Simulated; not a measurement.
**CuSn4: a trial structure relaxed**

Aim: relax a trial structure of CuSn4 and see where it ends.

Program: an electronic-structure code. Level of theory: DFT PBE, scalar-relativistic, plane waves, PAW. These are calculated values, not measurements.

### 1 The starting structure

Symmetry: P6_3/mmc, No. 194, hexagonal system. The conventional cell has a = 3.143 Å, b = 3.143 Å, c = 29.232 Å, α = 90.00°, β = 90.00°, γ = 120.00°. Around Cu (site symmetry -6m2) lie 6 Cu at 3.14 Å and 6 Sn at 3.44 Å. Sn (site symmetry 3m) is surrounded by 12 Sn at 3.14 to 3.44 Å. Sn (site symmetry 3m) is surrounded by 9 Sn at 3.14 to 3.44 Å and 3 Cu at 3.44 Å.

Coordinates:

```cif
data_structure
_symmetry_space_group_name_H-M 'P 1'
_symmetry_Int_Tables_number 1
_cell_length_a 3.1433
_cell_length_b 3.1433
_cell_length_c 29.2316
_cell_angle_alpha 90.000
_cell_angle_beta 90.000
_cell_angle_gamma 120.000
_cell_volume 250.12
loop_
_atom_site_label
_atom_site_type_symbol
_atom_site_fract_x
_atom_site_fract_y
_atom_site_fract_z
_atom_site_occupancy
Cu1 Cu 0.33333 0.66667 0.75000 1
Cu2 Cu 0.66667 0.33333 0.25000 1
Sn1 Sn 0.33333 0.66667 0.95000 1
Sn2 Sn 0.33333 0.66667 0.15000 1
Sn3 Sn 0.33333 0.66667 0.35000 1
Sn4 Sn 0.33333 0.66667 0.55000 1
Sn5 Sn 0.66667 0.33333 0.85000 1
Sn6 Sn 0.66667 0.33333 0.05000 1
Sn7 Sn 0.66667 0.33333 0.45000 1
Sn8 Sn 0.66667 0.33333 0.65000 1
```


### 2 Probe: one point on a coarse mesh

Input file input.yaml:

```yaml
crystal:
  lattice:
    - [3.14330462, 0.0, 0.0]
    - [-1.57165231, 2.72218166, 0.0]
    - [0.0, 0.0, 29.23155578]
  atoms:
    - { symbol: Cu, position: [0.33333333, 0.66666667, 0.75] }
    - { symbol: Cu, position: [0.66666667, 0.33333333, 0.25] }
    - { symbol: Sn, position: [0.33333333, 0.66666667, 0.95] }
    - { symbol: Sn, position: [0.33333333, 0.66666667, 0.15] }
    - { symbol: Sn, position: [0.33333333, 0.66666667, 0.35] }
    - { symbol: Sn, position: [0.33333333, 0.66666667, 0.55] }
    - { symbol: Sn, position: [0.66666667, 0.33333333, 0.85] }
    - { symbol: Sn, position: [0.66666667, 0.33333333, 0.05] }
    - { symbol: Sn, position: [0.66666667, 0.33333333, 0.45] }
    - { symbol: Sn, position: [0.66666667, 0.33333333, 0.65] }
basis:
  ecutwfc: 420
kpoints:
  mp_grid: { grid: [6, 6, 1] }
hamiltonian:
  xc: pbe
scf:
  occupations: { method: gaussian, width: 0.1 }
  lower_state_search: "off"
output:
  forces: true
  stress: true
  eigenvalues: true
```

Started as:

```sh
> dft run input.yaml --threads 1 --pin off --max-ram 2560MiB --backend cpu --events-out ev --progress --plain --runs-dir out
```

Standard output, cut to the lines that bear on the results:

```text
[...]
SCF converged after 10 iterations
Free energy (F): -61440.786618 eV
[...]
E sigma→0 (E₀):  -61440.769059 eV
Entropy (-TS):   -0.035118 eV (-3.512 meV/atom)
Fermi energy:    10.880126 eV
[...]
--- Forces (eV/Å), atoms counted from 1 ---
  atom   1  Cu     0.00000000     0.00000000     0.00000000
  atom   2  Cu     0.00000000    -0.00000000     0.00000000
  atom   3  Sn    -0.00000000    -0.00000000    -0.02534402
  atom   4  Sn     0.00000000    -0.00000000     0.99381728
  atom   5  Sn     0.00000000    -0.00000000    -0.99381728
  atom   6  Sn     0.00000000    -0.00000000     0.02534402
  atom   7  Sn     0.00000000     0.00000000    -0.99381728
  atom   8  Sn     0.00000000     0.00000000     0.02534402
[...]
--- Stress (GPa, compression-positive) ---
        2.918490       0.000000       0.000000
        0.000000       2.918490       0.000000
        0.000000       0.000000      -0.486655
  P = ⅓ Tr σ = 1.7834 GPa (17.834 kbar)
--- Band table (eV; the first three rows and the last of 7) ---
[...]
```

Run time: 9.8 s. Hardware: 1 thread of Arm Neoverse V2, shared host; peak memory 0.55 GiB.

The probe gives pressure 1.8 GPa, largest force 0.99 eV/Å, gap on this mesh none (metal). A guess like this is first relaxed loosely on the coarse mesh.

(Continued in part 2 of 3.)
